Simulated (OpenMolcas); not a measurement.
# A workflow on Si2NH6F (SMILES F[SiH2]N[SiH3])

Wanted: the energy (HF/ANO-R0), then the energy (CASSCF(2,2)/ANO-R1), then an energy scan (CASPT2(2,2)/ANO-R1), then an energy scan (SC-NEVPT2(2,2)/ANO-R1), then an energy scan (MC-PDFT[tPBE](2,2)/ANO-R1) of Si2NH6F. 

The calculation is run with OpenMolcas 26.06.

### Step 1. The molecule

Si2NH6F: 10 atoms, total charge 0, spin state singlet. As SMILES, `F[SiH2]N[SiH3]`. The coordinates come from a PBE0-D4/def2-TZVP relaxation. This is one conformer, not always the lowest.

Bond lengths: F1–Si2 1.602 Å, Si2–N3 1.706 Å, N3–Si4 1.733 Å, Si2–H5 1.480 Å, Si2–H6 1.478 Å, N3–H7 1.011 Å, Si4–H8 1.487 Å, Si4–H9 1.487 Å, Si4–H10 1.483 Å. Some angles: F1–Si2–N3 112.6°, Si2–N3–Si4 128.2°, F1–Si2–H5 106.0°, F1–Si2–H6 106.5°, N3–Si2–H5 109.3°, N3–Si2–H6 108.9°, Si2–N3–H7 115.6°, Si4–N3–H7 115.9°, N3–Si4–H8 110.9°, N3–Si4–H9 112.0°.

### Step 2. A single-point energy at HF/ANO-R0 (sfX2C) (run 1)

The input, input.xyz:

```xyz
10

F     -1.561500     0.994300    -1.776700
Si    -0.375000     1.301800    -0.745900
N      0.514800    -0.094800    -0.335900
Si     0.194800    -1.236100     0.928700
H      0.517200     2.267200    -1.426700
H     -1.010100     1.839400     0.475900
H      1.264300    -0.336200    -0.970000
H      1.391500    -1.422100     1.791600
H     -0.186300    -2.569800     0.392000
H     -0.924400    -0.683300     1.730300
```

The input, step1.input:

```
>>> EXPORT MOLCAS_PRINT=2

&GATEWAY
 COORD
 input.xyz
 BASIS
 ANO-R0
 GROUP
 NoSym

&SEWARD

&SCF
 PRORBITALS
 0

&LOCALISATION
 OCCUPIED
 FREEZE
 PIPEK-MEZEY

&LOCALISATION
 FILEORB
 $Project.LocOrb
 VIRTUAL
 PIPEK-MEZEY
```

The run is started by

```console
$ export MOLCAS_MEM=1860
$ pymolcas step1.input > step1.log
```

Log, shortened:

```text
--- Start Module: gateway ---
[...]
--- Stop Module: gateway /rc=_RC_ALL_IS_WELL_ ---
[...]
      Basis functions           34
[...]
       Convergence after  11 Iterations
[...]
::    Total SCF energy                               -735.7755311948
[...]
      Total spin, S                                     0.0000000000
[...]
      Total electronic charge=   50.000000
      Total            charge=   -0.000000
[...]
      Dipole Moment (debye):
      Origin of the operator (angstrom)=   -0.2783    0.1946   -0.3298
                   X=  1.1425E+00               Y= -5.0929E-01               Z= -1.4003E+00           Total=  1.8776E+00
      Quadrupole Moment (debye*angstrom):
[...]
--- Start Module: localisation ---
[...]
--- Stop Module: localisation /rc=_RC_ALL_IS_WELL_ ---
--- Start Module: localisation ---
[...]
--- Stop Module: localisation /rc=_RC_ALL_IS_WELL_ ---
[...]
```

Wall time 3.3 s (1 thread of Arm Neoverse V2, shared host); peak memory 0.38 GiB.

### Step 3. The energy at CASSCF(2,2)/ANO-R1 (sfX2C, RICD fitting) (run 2)

input.xyz is that of step 2.

The input, step2.inp:

```
&gateway
coord
input.xyz
basis
ANO-R0
group
NoSym
&seward
&rasscf
fileorb
$CurrDir/step1.LocOrb
alter
2
1 16 25
1 26 31
spin
1
nactel
2 0 0
inactive
24
ras2
2
orblisting
Nothing
>>> COPY $Project.RunFile RUNFIL1
>>> COPY $Project.RasOrb INPORB
&gateway
coord
input.xyz
basis
ANO-R1
group
NoSym
ricd
&seward
>>> COPY $Project.RunFile RUNFIL2
&expbas
&rasscf
fileorb
$Project.ExpOrb
spin
1
nactel
2 0 0
inactive
24
ras2
2
orblisting
Nothing
```

The run is started by

```console
$ export MOLCAS_MEM=1860
$ pymolcas step2.inp > step2.log
```

Log, shortened:

```text
--- Start Module: gateway ---
[...]
      Basis functions           34
[...]
      Number of active orbitals                  2
[...]
      Spin quantum number                      0.0
[...]
      Active orbitals                            2
[...]
      Number of CSFs                             3
[...]
      Number of root(s) required                 1
[...]
      Convergence after 12 iterations
[...]
      printout of CI-coefficients larger than  0.05 for root  1
      energy=    -735.782089
      conf/sym  11     Coeff  Weight
             1  20   0.99635 0.99271
             3  02  -0.08537 0.00729
      Natural orbitals and occupation numbers for root  1
      sym 1:   1.985423   0.014577
      ************************************************************************************************************************
      *                                                    Final results                                                     *
[...]
::    RASSCF root number  1 Total energy:   -735.78208949
[...]
      Basis functions           94
[...]
      Convergence after 15 iterations
[...]
::    RASSCF root number  1 Total energy:   -736.76918726
[...]
      Total electronic charge=   50.000000
      Total            charge=   -0.000000
[...]
```

Run time: 11 s. Hardware: 1 thread of Arm Neoverse V2, shared host; peak memory 0.38 GiB.

### Step 4. The energy along one coordinate at CASPT2(2,2)/ANO-R1 (sfX2C, RICD fitting, ipea shift 0.25 Eh, pt2 variant SS) (run 3)

The input, step3.input:

```
>>> COPY $CurrDir/step2.RasOrb $Project.RasOrb
>>> ForEach K in (1, 2, 3, 4, 5, 6, 7, 8, 9)
&gateway
coord=$CurrDir/point$K.xyz
basis=ANO-R1
group=NoSym
ricd
&seward
&rasscf
fileorb=$Project.RasOrb
spin=1
nactel=2 0 0
inactive=24
ras2=2
orblisting=Nothing
&caspt2
imaginary=0.2
frozen=12
>>> EndDo
```

The run is started by

```console
$ export MOLCAS_MEM=1860
$ pymolcas step3.input > step3.log
```

Log:

```text
--- Start Module: gateway ---

                                              &GATEWAY

                       available to each process: 1.9 GB of memory, 1 thread

++    Symmetry information:
      ---------------------

                    Character Table for C1

                             E
                    a        1  x, y, xy, Rz, z, xz, Ry, yz, Rx, I
--

++    Basis set information:
      ----------------------

      Basis set label: F.ANO-R...3S2P1D.

      Electronic valence basis set:
      ------------------
      Associated Effective Charge   9.000000 au
      Associated Actual Charge      9.000000 au
      Nuclear Model: Finite nucleus - Gaussian distribution
        Gaussian exponent, Xi/bohr**(-2):  5.35469E+08

      Shell  nPrim  nBasis  Cartesian Spherical Contaminant
         s      13       3        X
         p       8       2        X
         d       4       1                 X

      Basis set label: SI.ANO-R...4S3P1D.

      Electronic valence basis set:
      ------------------
      Associated Effective Charge  14.000000 au
      Associated Actual Charge     14.000000 au
      Nuclear Model: Finite nucleus - Gaussian distribution
        Gaussian exponent, Xi/bohr**(-2):  4.34677E+08

      Shell  nPrim  nBasis  Cartesian Spherical Contaminant
         s      16       4        X
         p      11       3        X
         d       7       1                 X

      Basis set label: N.ANO-R...3S2P1D.

      Electronic valence basis set:
      ------------------
      Associated Effective Charge   7.000000 au
      Associated Actual Charge      7.000000 au
      Nuclear Model: Finite nucleus - Gaussian distribution
        Gaussian exponent, Xi/bohr**(-2):  6.28656E+08

      Shell  nPrim  nBasis  Cartesian Spherical Contaminant
         s      13       3        X
         p       8       2        X
         d       4       1                 X

      Basis set label: SI.ANO-R...4S3P1D.

      Electronic valence basis set:
      ------------------
      Associated Effective Charge  14.000000 au
      Associated Actual Charge     14.000000 au
      Nuclear Model: Finite nucleus - Gaussian distribution
        Gaussian exponent, Xi/bohr**(-2):  4.34677E+08

      Shell  nPrim  nBasis  Cartesian Spherical Contaminant
         s      16       4        X
         p      11       3        X
         d       7       1                 X

      Basis set label: H.ANO-R...2S1P.

      Electronic valence basis set:
      ------------------
      Associated Effective Charge   1.000000 au
      Associated Actual Charge      1.000000 au
      Nuclear Model: Finite nucleus - Gaussian distribution
        Gaussian exponent, Xi/bohr**(-2):  2.12482E+09

      Shell  nPrim  nBasis  Cartesian Spherical Contaminant
         s       7       2        X
         p       4       1        X
--

++    Molecular structure info:
      -------------------------

                    ************************************************
                    **** Cartesian Coordinates / bohr, angstrom ****
                    ************************************************

     Center  Label                x              y              z                     x              y              z
        1      F1              -2.781822       2.061803      -3.486422             -1.472077       1.091059      -1.844935
        2      SI2             -0.539662       2.642893      -1.538492             -0.285577       1.398559      -0.814135
        3      N3               1.141816       0.003702      -0.763704              0.604223       0.001959      -0.404135
[... 6 lines of this table left out ...]
       10      H10             -1.577878      -1.108402       3.140848             -0.834977      -0.586541       1.662065

                    ***************************************
                    *    InterNuclear Distances / bohr    *
                    ***************************************

               1 F1            2 SI2           3 N3            4 SI4           5 H5            6 H6
    1 F1       0.000000
    2 SI2      3.026446        0.000000
    3 N3       5.200376        3.223817        0.000000
    4 SI4      7.410633        5.845914        3.275381        0.000000
[... 5 lines of this table left out ...]
   10 H10      7.444487        6.086570        4.886618        2.803400        8.347519        5.326507

               7 H7            8 H8            9 H9           10 H10
    7 H7       0.000000
    8 H8       5.612771        0.000000
    9 H9       5.652857        4.537526        0.000000
   10 H10      6.601208        4.595174        4.588075        0.000000

                    *******************************************
                    *    InterNuclear Distances / angstrom    *
                    *******************************************

               1 F1            2 SI2           3 N3            4 SI4           5 H5            6 H6
    1 F1       0.000000
    2 SI2      1.601527        0.000000
    3 N3       2.751920        1.705971        0.000000
    4 SI4      3.921538        3.093524        1.733257        0.000000
[... 5 lines of this table left out ...]
   10 H10      3.939453        3.220874        2.585887        1.483496        4.417317        2.818666

               7 H7            8 H8            9 H9           10 H10
    7 H7       0.000000
    8 H8       2.970150        0.000000
    9 H9       2.991363        2.401156        0.000000
   10 H10      3.493209        2.431661        2.427905        0.000000

[... 146 lines left out ...]
      Convergence after 11 iterations
[... 12 lines left out ...]
      conf/sym  11     Coeff  Weight
[... 14 lines left out ...]
      RASSCF energy for state  1                   -736.75898113
[... 42 lines left out ...]
      Dipole Moment (debye):
[... 115 lines left out ...]
      Imaginary shift                            0.20
[... 50 lines left out ...]
      Total energy:            -737.3129713431
[... 304 lines left out ...]
                                         RASSCF iterations: Energy and convergence statistics
[... 21 lines left out ...]
      energy=    -736.769185
[... 11 lines left out ...]
++    Final optimization conditions:
[... 17 lines left out ...]
      Von Neumann Entropy (Root   1) =  0.07205
[... 102 lines left out ...]
 ###    WARNING: User changed nr of frozen orbitals.                         ###
[... 88 lines left out ...]
      Reference energy:        -736.7691852728
[... 238 lines left out ...]
      Nuclear repulsion energy =  226.87042159
[... 89 lines left out ...]
      printout of CI-coefficients larger than  0.05 for root  1
[... 9 lines left out ...]
      *                                                    Final results                                                     *
[... 19 lines left out ...]
::    RASSCF root number  1 Total energy:   -736.76390897
[... 91 lines left out ...]
      Spin density orbitals for root   1 are written to the SPDORB.1 file
[... 97 lines left out ...]
  FINAL CASPT2 RESULT:
[... 25 lines left out ...]
::    CASPT2 Root  1     Total energy:   -737.31625967
[... 301 lines left out ...]
      Note: transformation to natural orbitals
[... 8 lines left out ...]
      Natural orbitals and occupation numbers for root  1
[... 20 lines left out ...]
      Final state energy(ies):
[... 92 lines left out ...]
      Natural orbitals for root   1 are written to the RASORB.1 file
[... 72 lines left out ...]
 Compute H0 matrices for state    1
[... 33 lines left out ...]
      Reference weight:           0.85461
[... 311 lines left out ...]
      Convergence after  9 iterations
[... 12 lines left out ...]
      conf/sym  11     Coeff  Weight
[... 14 lines left out ...]
      RASSCF energy for state  1                   -736.70870177
[... 42 lines left out ...]
      Dipole Moment (debye):
[... 114 lines left out ...]
      Imaginary shift                            0.20
[... 49 lines left out ...]
      Total energy:            -737.2588945903
[... 302 lines left out ...]
                                         RASSCF iterations: Energy and convergence statistics
[... 21 lines left out ...]
      energy=    -736.672011
[... 11 lines left out ...]
++    Final optimization conditions:
[... 17 lines left out ...]
      Von Neumann Entropy (Root   1) =  0.44047
[... 101 lines left out ...]
 ###    WARNING: User changed nr of frozen orbitals.                         ###
[... 86 lines left out ...]
      Reference energy:        -736.6720109747
[... 237 lines left out ...]
      Nuclear repulsion energy =  223.31331117
[... 89 lines left out ...]
      printout of CI-coefficients larger than  0.05 for root  1
[... 9 lines left out ...]
      *                                                    Final results                                                     *
[... 19 lines left out ...]
::    RASSCF root number  1 Total energy:   -736.64379278
[... 90 lines left out ...]
      Spin density orbitals for root   1 are written to the SPDORB.1 file
[... 96 lines left out ...]
  FINAL CASPT2 RESULT:
[... 25 lines left out ...]
::    CASPT2 Root  1     Total energy:   -737.19068711
[... 300 lines left out ...]
      Note: transformation to natural orbitals
[... 8 lines left out ...]
      Natural orbitals and occupation numbers for root  1
[... 20 lines left out ...]
      Final state energy(ies):
[... 92 lines left out ...]
      Natural orbitals for root   1 are written to the RASORB.1 file
[... 72 lines left out ...]
 Compute H0 matrices for state    1
[... 31 lines left out ...]
      Reference weight:           0.85554
[... 310 lines left out ...]
      Convergence after  8 iterations
[... 12 lines left out ...]
      conf/sym  11     Coeff  Weight
[... 14 lines left out ...]
      RASSCF energy for state  1                   -736.62319561
[... 42 lines left out ...]
      Dipole Moment (debye):
[... 26 lines left out ...]
      Total       -0.4883   0.8395  -0.9096   0.5949  -0.0077  -0.0916   0.3518  -0.1000  -0.1004  -0.0887
--

      Natural Bond Order analysis for root number:  1

++    Natural Bond Order analysis
      ---------------------------
      Based on LoProp computed density
      -------------------------------------------------------------------------------------
      Atom A       Atom B       Bond Order | Atom A       Atom B       Bond Order
        SI2          H6             0.796  |   SI4          H9             0.810
        SI4          H8             0.806  |   SI4          H10            0.810
      -------------------------------------------------------------------------------------
      NBO located      6.442 electrons involved in    4 bonds.
      NBO located      1.000 non-bonded electrons on atom F1
      NBO located      1.009 non-bonded electrons on atom F1
      NBO located      0.982 non-bonded electrons on atom SI2
      NBO located      1.000 non-bonded electrons on atom SI2
      NBO located      0.998 non-bonded electrons on atom SI2
      NBO located      0.999 non-bonded electrons on atom SI2
      NBO located      0.999 non-bonded electrons on atom SI2
      NBO located      0.996 non-bonded electrons on atom N3
      NBO located      0.975 non-bonded electrons on atom SI4
      NBO located      1.000 non-bonded electrons on atom SI4
      NBO located      0.999 non-bonded electrons on atom SI4
      NBO located      0.993 non-bonded electrons on atom SI4
      NBO located      0.992 non-bonded electrons on atom SI4
      The remaining    8.689 electrons are to be considered as diffuse
--

--

      Average orbitals are written to the RASORB file
      Natural orbitals for root   1 are written to the RASORB.1 file
      Spin density orbitals for root   1 are written to the SPDORB.1 file

--- Stop Module: rasscf /rc=_RC_ALL_IS_WELL_ ---
--- Module rasscf spent 2 seconds ---

--- Start Module: caspt2 ---

                                              &CASPT2

                       available to each process: 1.9 GB of memory, 1 thread

 ###############################################################################
 ###    WARNING: User changed nr of frozen orbitals.                         ###
 ###############################################################################

++    Wave function specifications:
      -----------------------------

      Number of closed shell electrons          24
      Number of electrons in active shells       2
      Max number of holes in RAS1 space          0
      Max number of electrons in RAS3 space      0
      Number of inactive orbitals               12
      Number of active orbitals                  2
      Number of secondary orbitals              68
      Spin quantum number                      0.0
      State symmetry                             1
      Number of CSFs                             3
      Number of CASSCF root(s) available         1
      CASPT2 state passed to geometry opt.       1
      A file JOBMIX will be created
      This is a CASSCF or RASSCF reference function
--

++    Orbital specifications:
      -----------------------

      Symmetry species                           1
                                                 a
      Frozen orbitals                           12
      Inactive orbitals                         12
      Active orbitals                            2
      Secondary orbitals                        68
      Deleted orbitals                           0
      Number of basis functions                 94
--

++    CASPT2 specifications:
      ----------------------

      Type of calculation                        SS-CASPT2
      Fock operator                              state-specific
      IPEA shift                                 0.25
      Real shift                                 0.00
      Imaginary shift                            0.20
      The input orbitals will be transformed to quasi-canonical
--

--------------------------------------------------------------------------------
 Estimated memory requirements:
  POLY3 :                   250070
  RHS:                      642872
  SIGMA :                   615976
  PRPCTL:                        0
 Available workspace:    232484812

++ CASPT2 computation for group   1

********************************************************************************
 Multi-State initialization phase begins for group   1
--------------------------------------------------------------------------------
********************************************************************************
 Compute H0 matrices for state    1
--------------------------------------------------------------------------------
--------------------------------------------------------------------------------
 H0 matrices have been computed.

********************************************************************************
  CASPT2 EQUATION SOLUTION
--------------------------------------------------------------------------------

  Total nr of CASPT2 parameters:
   Before reduction:      480680
   After  reduction:      469744

 Variance of |WF0>:       2.1902548369

 The contributions to the second order correlation energy in atomic units.
-----------------------------------------------------------------------------------------------------------------------------
  IT.      VJTU        VJTI        ATVX        AIVX        VJAI        BVAT        BJAT        BJAI        TOTAL       RNORM
-----------------------------------------------------------------------------------------------------------------------------
   1     0.000000   -0.000014   -0.000000   -0.001688   -0.011137   -0.000059   -0.017734   -0.510632   -0.541265    0.000646
   2     0.000000   -0.000015   -0.000000   -0.001703   -0.011141   -0.000059   -0.017738   -0.510640   -0.541297    0.000075
   3     0.000000   -0.000015   -0.000000   -0.001703   -0.011141   -0.000059   -0.017737   -0.510638   -0.541293    0.000006
-----------------------------------------------------------------------------------------------------------------------------

  FINAL CASPT2 RESULT:

      Reference energy:        -736.6231956113
      E2 (Non-variational):      -0.5412928673
      Shift correction:          -0.0025862666
      E2 (Variational):          -0.5438791340
      Total energy:            -737.1670747452
      Residual norm:              0.0000007999
      Reference weight:           0.85615

      Contributions to the CASPT2 correlation energy
      Active & Virtual Only:         -0.0000594222
      One Inactive Excited:          -0.0194400195
      Two Inactive Excited:          -0.5217934255

++ Denominators, etc.
--------------------------------------------------------------------------------------------------------------
 Report on small energy denominators, large coefficients, and large energy contributions.
CASE  SYMM ACTIVE-MIX  NON-ACTIVE INDICES          DENOMINATOR     RHS VALUE       COEFFICIENT     CONTRIBUTION
--

   (Skipping property calculation,
    use PROP keyword to activate)
--

  Total CASPT2 energies:
::    CASPT2 Root  1     Total energy:   -737.16707475

  A NEW JOBIPH FILE NAMED 'JOBMIX' IS PREPARED.
********************************************************************************
--- Stop Module: caspt2 /rc=_RC_ALL_IS_WELL_ ---

>>> END FOREACH

.##################.
.# Happy landing! #.
.##################.

    Timing: Wall=72.64 User=66.59 System=5.82
```

It took 73 s on 1 thread of Arm Neoverse V2, shared host; peak memory 0.084 GiB.

The scan, from its lowest point:

```csv
H5–Si2 (Å),energy (kJ/mol)
1.332,24.4
1.480,0.0
1.628,15.8
1.850,73.5
2.147,166.4
2.517,266.6
2.961,345.5
3.553,391.8
4.441,407.5
```

(Continued in part 2 of 3.)
